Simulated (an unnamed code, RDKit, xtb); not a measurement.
# C5H12B2: which of the isomers drawn lies lowest?

A sample of isomers of C5H12B2 is drawn. Aim: find which of them has the lowest free energy at 298.15 K, then its properties. The sample is small against all isomers, and the most stable one of this formula need not be in it.

Plan: many cheap relaxations first (GFN2-xTB), then density-functional screening, relaxation at PBE0-D3(BJ)/def2-SVP, vibrations (at GFN2-xTB) and a final energy. The numbers are computed, not measured.

## 1. Possible bonding patterns

Isomers were taken from a list of plausible structures; this is a sample, not all of them. That gives 14 candidates.

```csv
label,SMILES,spin
c098,B1CBCCCC1,singlet
c139,B/C=C/CBCC,singlet
c279,B[C@@H]1BC[C@H](C)C1,singlet
c282,C=CBCBCC,singlet
c349,BC[C@H](B)CC=C,singlet
c455,BCBC(=C)CC,singlet
c471,BBCCC1CC1,singlet
c500,CBCBC1CC1,singlet
c521,B/C=C(/BC)CC,singlet
c692,BCBC1CCC1,singlet
c713,BC/C(C)=C(/B)C,singlet
c813,BCBCCC=C,singlet
c873,BBCCC(=C)C,singlet
c996,BBCCCC=C,singlet
```

Candidates are built by distance geometry, with a force field where one applies, in up to four conformers (letters a to d).

## 2. Search with GFN2-xTB

All 48 starts are relaxed the same way. One of them, c282b (taken from a list of plausible isomers, embedded by distance geometry and UFF), in full:

Input file start.xyz:

```xyz
19
c282b
C      0.375014    -0.631386    -3.459320
C      0.783124    -1.117474    -2.255033
C      0.327102    -2.008181     0.332527
C      0.675469    -0.308335     2.470794
C     -0.620038     0.546505     2.315423
B     -0.204038    -1.417524    -1.065613
B      1.137840    -0.928449     1.101408
H      1.102433    -0.445261    -4.222804
H     -0.667173    -0.421607    -3.600751
H      1.837357    -1.274797    -2.068391
H     -1.389549    -1.200795    -1.204129
H     -0.596399    -2.307002     0.939896
H      0.894549    -2.906585     0.097439
H      2.177227    -0.542926     0.609577
H      1.427518     0.358119     2.868685
H      0.429669    -1.074621     3.177218
H     -0.417757     1.395928     1.593326
H     -1.484025    -0.105085     1.938536
H     -0.916569     0.958977     3.272941
```

The run is started by

```console
$ xtb start.xyz --gfn 2 --opt
```

The log of the run, shortened:

```text
* xtb version 6.7.1
[...]
          :  # basis functions                  40          :
[...]
          :  # electrons                        38          :
[...]
          :  Hamiltonian                  GFN2-xTB          :
[...]
          :  net charge                          0          :
          :  unpaired electrons                  0          :
[...]
   *** convergence criteria satisfied after 12 iterations ***
[...]
   *** GEOMETRY OPTIMIZATION CONVERGED AFTER 48 ITERATIONS ***
[...]
   *** convergence criteria satisfied after 3 iterations ***
[...]
         ::                     SUMMARY                     ::
         :::::::::::::::::::::::::::::::::::::::::::::::::::::
         :: total energy             -19.225622978617 Eh    ::
         :: gradient norm              0.000899418674 Eh/a0 ::
         :: HOMO-LUMO gap              3.289696599277 eV    ::
         ::.................................................::
         :: SCC energy               -19.532643842459 Eh    ::
         :: -> isotropic ES            0.041301405794 Eh    ::
         :: -> anisotropic ES          0.008193401324 Eh    ::
         :: -> anisotropic XC          0.011157323114 Eh    ::
         :: -> dispersion             -0.010704763000 Eh    ::
         :: repulsion energy           0.307020863842 Eh    ::
         :: add. restraining           0.000000000000 Eh    ::
         :: total charge              -0.000000000000 e     ::
         :::::::::::::::::::::::::::::::::::::::::::::::::::::
[...]
        19        2.0000           -0.3889035             -10.5826 (HOMO)
        20                         -0.2680093              -7.2929 (LUMO)
[...]
     #   Z          covCN         q      C6AA      α(0)
     1   6          2.835    -0.067    29.664     8.925
     2   6          2.808    -0.108    30.714     9.080
     3   6          3.649    -0.209    25.018     7.186
     4   6          3.721    -0.137    23.261     6.888
     5   6          3.749    -0.102    22.513     6.767
     6   5          2.749     0.238    17.799     7.061
     7   5          2.743     0.247    17.684     7.040
     8   1          0.926     0.035     2.519     2.482
     9   1          0.926     0.038     2.480     2.462
    10   1          0.925     0.030     2.586     2.515
    11   1          0.938    -0.101     5.584     3.694
    12   1          0.925     0.043     2.409     2.427
    13   1          0.925     0.039     2.458     2.452
    14   1          0.937    -0.107     5.819     3.772
[...]
molecular dipole:
                 x           y           z       tot (Debye)
 q only:       -0.013      -0.077      -0.022
   full:        0.004      -0.076      -0.032       0.210
molecular quadrupole (traceless):
[...]
          | TOTAL ENERGY              -19.225622978617 Eh   |
          | GRADIENT NORM               0.000899418674 Eh/α |
          | HOMO-LUMO GAP               3.289696599277 eV   |
           -------------------------------------------------
[...]
```

Hardware: 4 threads of Arm Neoverse V1, shared host.

## 3. Distinct minima at GFN2-xTB

48 of the 48 relaxations converged; 4 ended on a minimum already found. 44 distinct structures remain, the lowest 22 here:

```csv
label,start,SMILES after,spin,energy (kcal/mol)
c279a,drawn,B[C@@H]1BC[C@H](C)C1,singlet,0.0
c279b,drawn,B[C@@H]1BC[C@H](C)C1,singlet,0.6
c098a,drawn,B1CBCCCC1,singlet,3.6
c692a,drawn,BCBC1CCC1,singlet,16.7
c692c,drawn,BCBC1CCC1,singlet,17.2
c692b,drawn,BCBC1CCC1,singlet,17.8
c713a,drawn,BC/C(C)=C(/B)C,singlet,18.0
c500b,drawn,CBCBC1CC1,singlet,21.4
c500a,drawn,CBCBC1CC1,singlet,21.4
c500d,drawn,CBCBC1CC1,singlet,21.5
c500c,drawn,CBCBC1CC1,singlet,21.6
c521a,drawn,B/C=C(/BC)CC,singlet,24.7
c521b,drawn,B/C=C(/BC)CC,singlet,24.9
c455d,drawn,BCBC(=C)CC,singlet,25.5
c455b,drawn,BCBC(=C)CC,singlet,25.5
c455a,drawn,BCBC(=C)CC,singlet,25.6
c455c,drawn,BCBC(=C)CC,singlet,25.7
c139b,drawn,B/C=C/CBCC,singlet,26.6
c139c,drawn,B/C=C/CBCC,singlet,26.7
c139d,drawn,B/C=C/CBCC,singlet,26.7
c139a,drawn,B/C=C/CBCC,singlet,27.1
c813c,drawn,BCBCCC=C,singlet,28.7
```

## 4. Screening with a density functional

A choice of the minima (the low ones first, few conformers of a pattern, up to a cap) and the lowest that fell apart get a single point at r2SCAN-D4/def2-SVP on the tight-binding geometry, and one at HF/STO-3G for comparison. The lowest singlets are also tried as triplets at the same geometry (label ending in t). Within 30 kcal/mol but not screened, among others: c692b, c500d, c500c, c455a, c455c, c139d, c139a, c813d, c813a. The first, c279a:

Input file input.yaml:

```yaml
crystal:
  periodic: [false, false, false]
  atoms:
    - symbol: C
      position_ang: [-0.895763, -0.201533, -0.488434]
    - symbol: C
      position_ang: [-0.471153, 2.151242, -1.331829]
    - symbol: C
      position_ang: [-0.965145, 2.185470, 0.125594]
    - symbol: C
      position_ang: [-0.347163, 3.304812, 0.952639]
    - symbol: C
      position_ang: [-0.642302, 0.786783, 0.665583]
    - symbol: B
      position_ang: [-0.084751, -1.525743, -0.526995]
    - symbol: B
      position_ang: [-0.674300, 0.665062, -1.799014]
    - symbol: H
      position_ang: [0.928400, -1.622475, 0.053400]
    - symbol: H
      position_ang: [-0.459911, -2.422328, -1.179275]
    - symbol: H
      position_ang: [-1.969351, -0.425528, -0.546253]
    - symbol: H
      position_ang: [-0.690814, 0.269148, -2.896201]
    - symbol: H
      position_ang: [-0.938115, 2.925984, -1.941225]
    - symbol: H
      position_ang: [0.603240, 2.367933, -1.341941]
    - symbol: H
      position_ang: [-2.053703, 2.316476, 0.116372]
    - symbol: H
      position_ang: [0.736569, 3.203971, 0.981910]
    - symbol: H
      position_ang: [-0.590197, 4.276206, 0.526541]
    - symbol: H
      position_ang: [-0.720042, 3.276861, 1.974889]
    - symbol: H
      position_ang: [0.411142, 0.747518, 0.949494]
    - symbol: H
      position_ang: [-1.235146, 0.545128, 1.549300]
basis:
  gaussian:
    orbitals: def2-SVP
hamiltonian:
  xc: r2scan
  dispersion: d4
scf:
  lower_state_search: off
```

The run is started by

```console
$ dft run input.yaml --threads 4 --pin off --max-ram 7830MiB --events-out events.jsonl --progress --plain --runs-dir runs
```

The log of the run, shortened:

```text
Warning: RAYON_NUM_THREADS=4 ignored (pool sized by the plan → 4); use --threads N
Functional definition: r2SCAN
  name "r2SCAN"
[...]
1794 factors; their error is unknown
[...]
mean field -6723.42136997 eV, -247.0811780476 hartree, gradient 9.2e-6 eV, S^2 0.000000; 0 other end points of the search recorded, 0 dependent functions left out
reference -6723.42138295 eV, -247.0811785248 hartree; 26, 26 occupied and 132, 132 virtual orbitals, 1794 factors
Total energy: -6723.53789771 eV, -247.0854603632 hartree
Checks for a lower state left out: stability, starts, cluster_reference, orbital_swaps, neighbouring_geometries, increment
```

Run time: 2.2 s. Hardware: 4 threads of Arm Neoverse V1, shared host; peak memory 0.21 GiB.

Relative energies in kcal/mol, each column from its lowest structure that stays in one piece:

| label | SMILES | spin | GFN2-xTB | HF/STO-3G | r2SCAN-D4/def2-SVP |
| --- | --- | --- | --- | --- | --- |
| c098a | B1CBCCCC1 | singlet | 3.6 | 0.0 | 0.0 |
| c279a | B[C@@H]1BC[C@H](C)C1 | singlet | 0.0 | 10.6 | 13.2 |
| c279b | B[C@@H]1BC[C@H](C)C1 | singlet | 0.6 | 12.7 | 14.4 |
| c500b | CBCBC1CC1 | singlet | 21.4 | 35.3 | 17.4 |
| c500a | CBCBC1CC1 | singlet | 21.4 | 35.2 | 17.4 |
| c455d | BCBC(=C)CC | singlet | 25.5 | 51.1 | 29.5 |
| c455b | BCBC(=C)CC | singlet | 25.5 | 51.8 | 29.8 |
| c139b | B/C=C/CBCC | singlet | 26.6 | 51.7 | 30.4 |
| c139c | B/C=C/CBCC | singlet | 26.7 | 51.1 | 30.6 |
| c521a | B/C=C(/BC)CC | singlet | 24.7 | 51.3 | 31.1 |
| c521b | B/C=C(/BC)CC | singlet | 24.9 | 51.6 | 31.6 |
| c813b | BCBCCC=C | singlet | 28.7 | 56.3 | 34.2 |
| c813c | BCBCCC=C | singlet | 28.7 | 56.3 | 34.2 |
| c692a | BCBC1CCC1 | singlet | 16.7 | 34.2 | 36.4 |
| c692c | BCBC1CCC1 | singlet | 17.2 | 34.4 | 37.0 |
| c713a | BC/C(C)=C(/B)C | singlet | 18.0 | 65.5 | 39.8 |
| c098at | B1CBCCCC1 | triplet | – | – | 99.2 |
| c279at | B[C@@H]1BC[C@H](C)C1 | triplet | – | – | 116.6 |

Measured from c098a, GFN2-xTB misplaces c713a by 25 kcal/mol against r2SCAN-D4/def2-SVP, so minima dropped on its energies alone could hide the lowest isomer.

## 5. Refinement at PBE0-D3(BJ)/def2-SVP

3 candidates are relaxed at PBE0-D3(BJ)/def2-SVP (chosen among the lowest in one piece, one conformer a pattern). The first, c098a:

Input file input.yaml:

```yaml
crystal:
  periodic: [false, false, false]
  atoms:
    - {symbol: C, position_ang: [-0.074634, 1.015746, -1.404503]}
    - {symbol: C, position_ang: [0.844081, -0.310064, 0.810991]}
    - {symbol: C, position_ang: [-0.349139, -1.266558, 0.705130]}
    - {symbol: C, position_ang: [-0.283924, -2.189256, -0.514533]}
    - {symbol: C, position_ang: [-0.833282, -1.570878, -1.815074]}
    - {symbol: B, position_ang: [-0.058003, -0.276697, -2.294635]}
    - {symbol: B, position_ang: [1.035314, 0.769634, -0.319628]}
    - {symbol: H, position_ang: [0.554323, -0.287720, -3.296118]}
    - {symbol: H, position_ang: [0.105009, 1.924958, -1.974272]}
    - {symbol: H, position_ang: [-1.035817, 1.099428, -0.898743]}
    - {symbol: H, position_ang: [2.037583, 1.381495, -0.340832]}
    - {symbol: H, position_ang: [0.772923, 0.221391, 1.767906]}
    - {symbol: H, position_ang: [1.755985, -0.910215, 0.900704]}
    - {symbol: H, position_ang: [-1.281495, -0.698890, 0.680950]}
    - {symbol: H, position_ang: [-0.373462, -1.889414, 1.604736]}
    - {symbol: H, position_ang: [-0.864186, -3.091666, -0.301362]}
    - {symbol: H, position_ang: [0.752022, -2.499324, -0.673570]}
    - {symbol: H, position_ang: [-0.825919, -2.356228, -2.575344]}
    - {symbol: H, position_ang: [-1.885557, -1.329573, -1.634490]}
basis:
  gaussian: {orbitals: def2-SVP}
relax: {f_tol: 0.006}
scf: {lower_state_search: off}
hamiltonian: {xc: {name: PBE0}, dispersion: d3bj}
```

The run is started by

```console
$ dft run input.yaml --threads 4 --pin off --max-ram 7830MiB --events-out events.jsonl --progress --plain --runs-dir runs
```

The log of the run, shortened:

```text
Warning: RAYON_NUM_THREADS=4 ignored (pool sized by the plan → 4); use --threads N
[...]
Functional definition: PBE0
  name "PBE0"
[...]
1825 factors; integrals over basis functions are off by at most 3.2e-4 eV
[...]
mean field -6719.99162212 eV, -246.9551371388 hartree, gradient 4.7e-6 eV, S^2 0.000000; 0 other end points of the search recorded, 0 dependent functions left out
[...]
reference -6719.99165315 eV, -246.9551382794 hartree; 26, 26 occupied and 132, 132 virtual orbitals, 1825 factors
relax step   1: F+E_penalty+E_count = -6720.40601642 eV  Δ(F+E_penalty+E_count) = +0.000e0 eV  max|allowed force component| = 1.055e0 eV/Å  Δτ_max = 0.0000 Å  (16 SCF iters, accepted)
[...]
relax step   7: F+E_penalty+E_count = -6720.51490517 eV  Δ(F+E_penalty+E_count) = -1.942e-4 eV  max|allowed force component| = 6.542e-3 eV/Å  Δτ_max = 0.0107 Å  (14 SCF iters, accepted)
[...]
Atom 10 at     1.984575     1.489887    -0.266449 Å, force    -0.001220    -0.000391     0.000008 eV/Å
Atom 11 at     0.845968     0.232024     1.750902 Å, force     0.000550     0.000708    -0.000251 eV/Å
Atom 12 at     1.797898    -0.866063     0.815008 Å, force    -0.000016     0.000782    -0.000569 eV/Å
Atom 13 at    -1.290788    -0.746546     0.770189 Å, force     0.000349     0.000486    -0.000100 eV/Å
Atom 14 at    -0.313261    -1.928073     1.627073 Å, force    -0.000654    -0.000427     0.001004 eV/Å
Atom 15 at    -0.970561    -3.081800    -0.290067 Å, force    -0.001247    -0.000732     0.001047 eV/Å
Atom 16 at     0.685955    -2.616146    -0.636657 Å, force     0.000074    -0.000169    -0.000079 eV/Å
Atom 17 at    -0.807721    -2.344662    -2.604430 Å, force     0.000438     0.000516     0.000393 eV/Å
Atom 18 at    -1.875692    -1.282331    -1.677972 Å, force     0.000374     0.000065    -0.001088 eV/Å
Dipole moment:    -0.145030    -0.069700     0.163080 e Å
Checks for a lower state left out: stability, starts, cluster_reference, orbital_swaps, neighbouring_geometries, increment
```

Run time: 24 s. Hardware: 4 threads of Arm Neoverse V1, shared host; peak memory 0.47 GiB.

Energy change by step (eV): 0.0000, -0.0931, -0.1037, -0.1069, -0.1075, -0.1087, -0.1089, -0.1089.

After the run. Some bond lengths: C2–C3 1.528 Å, C3–C4 1.529 Å, C4–C5 1.541 Å, C1–B6 1.562 Å, C5–B6 1.576 Å, C1–B7 1.567 Å, C2–B7 1.565 Å, B6–H8 1.216 Å, C1–H9 1.097 Å, C1–H10 1.107 Å, B7–H11 1.215 Å, C2–H12 1.110 Å, C2–H13 1.109 Å, C3–H14 1.105 Å, C3–H15 1.103 Å, C4–H16 1.103 Å. Some angles: C2–C3–C4 114.6°, C3–C2–B7 120.1°, C3–C4–C5 116.1°, C4–C5–B6 115.8°, C1–B6–C5 121.4°, B6–C1–B7 104.4°, C1–B7–C2 123.0°, C2–C3–H14 110.1°, C2–C3–H15 109.0°, C4–C3–H14 109.2°.

## 6. Ranking at PBE0-D3(BJ)/def2-SVP

| label | spin | r2SCAN-D4/def2-SVP (kcal/mol) | PBE0-D3(BJ)/def2-SVP, relaxed (kcal/mol) | time |
| --- | --- | --- | --- | --- |
| c098a | singlet | 0.0 | 0.0 | 24 s |
| c279a | singlet | 13.2 | 11.9 | 29 s |
| c500b | singlet | 17.4 | 18.5 | 32 s |

c098a: Some bond lengths: C2–C3 1.528 Å, C3–C4 1.529 Å, C4–C5 1.541 Å, C1–B6 1.562 Å, C5–B6 1.576 Å, C1–B7 1.567 Å, C2–B7 1.565 Å, B6–H8 1.216 Å, C1–H9 1.097 Å, C1–H10 1.107 Å, B7–H11 1.215 Å, C2–H12 1.110 Å, C2–H13 1.109 Å, C3–H14 1.105 Å, C3–H15 1.103 Å, C4–H16 1.103 Å. Some angles: C2–C3–C4 114.6°, C3–C2–B7 120.1°, C3–C4–C5 116.1°, C4–C5–B6 115.8°, C1–B6–C5 121.4°, B6–C1–B7 104.4°, C1–B7–C2 123.0°, C2–C3–H14 110.1°, C2–C3–H15 109.0°, C4–C3–H14 109.2°.

c279a: Some bond lengths: C2–C3 1.536 Å, C3–C4 1.519 Å, C1–C5 1.531 Å, C3–C5 1.535 Å, C1–B6 1.531 Å, C1–B7 1.585 Å, C2–B7 1.564 Å, B6–H8 1.213 Å, B6–H9 1.211 Å, C1–H10 1.119 Å, B7–H11 1.208 Å, C2–H12 1.101 Å, C2–H13 1.115 Å, C3–H14 1.107 Å, C4–H15 1.103 Å, C4–H16 1.101 Å. Some angles: C2–C3–C4 115.3°, C2–C3–C5 103.9°, C4–C3–C5 114.4°, C3–C2–B7 105.2°, C1–C5–C3 107.0°, C5–C1–B6 124.5°, C5–C1–B7 104.1°, B6–C1–B7 107.5°, C1–B7–C2 106.9°, C2–C3–H14 107.1°.

c500b: Some bond lengths: C3–C4 1.523 Å, C3–C5 1.532 Å, C4–C5 1.476 Å, C1–B6 1.564 Å, C2–B6 1.564 Å, C2–B7 1.568 Å, C3–B7 1.538 Å, C1–H8 1.102 Å, C1–H9 1.100 Å, C1–H10 1.108 Å, B6–H11 1.216 Å, C2–H12 1.102 Å, C2–H13 1.102 Å, B7–H14 1.217 Å, C3–H15 1.095 Å, C4–H16 1.093 Å. Some angles: C3–C4–C5 61.4°, C4–C3–C5 57.8°, C4–C3–B7 119.3°, C5–C3–B7 116.3°, C3–C5–C4 60.8°, C1–B6–C2 123.2°, B6–C2–B7 103.8°, C2–B7–C3 123.3°, C3–C4–H16 117.5°, C3–C4–H17 116.4°.

## 7. Harmonic analysis of the finalists

The lowest few in one piece go on as finalists. In this search the thermal terms come from GFN2-xTB at its own nearest minimum. The first, c098a:

Input file start.xyz:

```xyz
19
c098a
C     -0.073383     1.033285    -1.438270
C      0.837461    -0.312154     0.784017
C     -0.331383    -1.293871     0.725064
C     -0.332134    -2.207794    -0.500235
C     -0.815845    -1.572863    -1.818627
B     -0.041171    -0.281062    -2.281982
B      0.986438     0.798604    -0.308528
H      0.633055    -0.306169    -3.293070
H      0.119890     1.947435    -2.013911
H     -1.047478     1.074470    -0.914744
H      1.984575     1.489887    -0.266449
H      0.845968     0.232024     1.750902
H      1.797898    -0.866063     0.815008
H     -1.290788    -0.746546     0.770189
H     -0.313261    -1.928073     1.627073
H     -0.970561    -3.081800    -0.290067
H      0.685955    -2.616146    -0.636657
H     -0.807721    -2.344662    -2.604430
H     -1.875692    -1.282331    -1.677972
```

The run is started by

```console
$ xtb start.xyz --gfn 2 --ohess tight
```

The log of the run, shortened:

```text
* xtb version 6.7.1
[...]
          :  # basis functions                  40          :
[...]
          :  # electrons                        38          :
[...]
          :  Hamiltonian                  GFN2-xTB          :
[...]
          :  net charge                          0          :
          :  unpaired electrons                  0          :
[...]
   *** convergence criteria satisfied after 11 iterations ***
[...]
   *** GEOMETRY OPTIMIZATION CONVERGED AFTER 13 ITERATIONS ***
[...]
   *** convergence criteria satisfied after 3 iterations ***
[...]
         ::                     SUMMARY                     ::
         :::::::::::::::::::::::::::::::::::::::::::::::::::::
         :: total energy             -19.270347316438 Eh    ::
         :: gradient norm              0.000106418881 Eh/a0 ::
         :: HOMO-LUMO gap              3.830027680265 eV    ::
         ::.................................................::
         :: SCC energy               -19.545611214733 Eh    ::
         :: -> isotropic ES            0.041496012673 Eh    ::
         :: -> anisotropic ES          0.007576498562 Eh    ::
         :: -> anisotropic XC          0.007378373933 Eh    ::
         :: -> dispersion             -0.012503401634 Eh    ::
         :: repulsion energy           0.275263898295 Eh    ::
         :: add. restraining           0.000000000000 Eh    ::
         :: total charge               0.000000000000 e     ::
         :::::::::::::::::::::::::::::::::::::::::::::::::::::
[...]
        19        2.0000           -0.3888298             -10.5806 (HOMO)
        20                         -0.2480789              -6.7506 (LUMO)
[...]
molecular dipole:
                 x           y           z       tot (Debye)
 q only:       -0.140       0.105       0.126
   full:       -0.249      -0.026       0.289       0.972
molecular quadrupole (traceless):
[...]
          | TOTAL ENERGY              -19.270347316439 Eh   |
          | TOTAL ENTHALPY            -19.099149205836 Eh   |
          | TOTAL FREE ENERGY         -19.139363326530 Eh   |
          | GRADIENT NORM               0.000106410815 Eh/α |
[...]
```

Hardware: 4 threads of Arm Neoverse V1, shared host.

## 8. Zero-point energy and free-energy terms

As xtb prints them, at 298.15 K, with its own treatment of low modes:

```
label                SMILES     spin  lowest mode (cm⁻¹)  zero-point (kcal/mol)  G − E (kcal/mol)
c098a             B1CBCCCC1  singlet                  95                  101.9              82.2
c279a  B[C@@H]1BC[C@H](C)C1  singlet                  95                  100.1              80.2
c500b             CBCBC1CC1  singlet                  33                   99.7              78.0
```

[end of part 1 of 2]
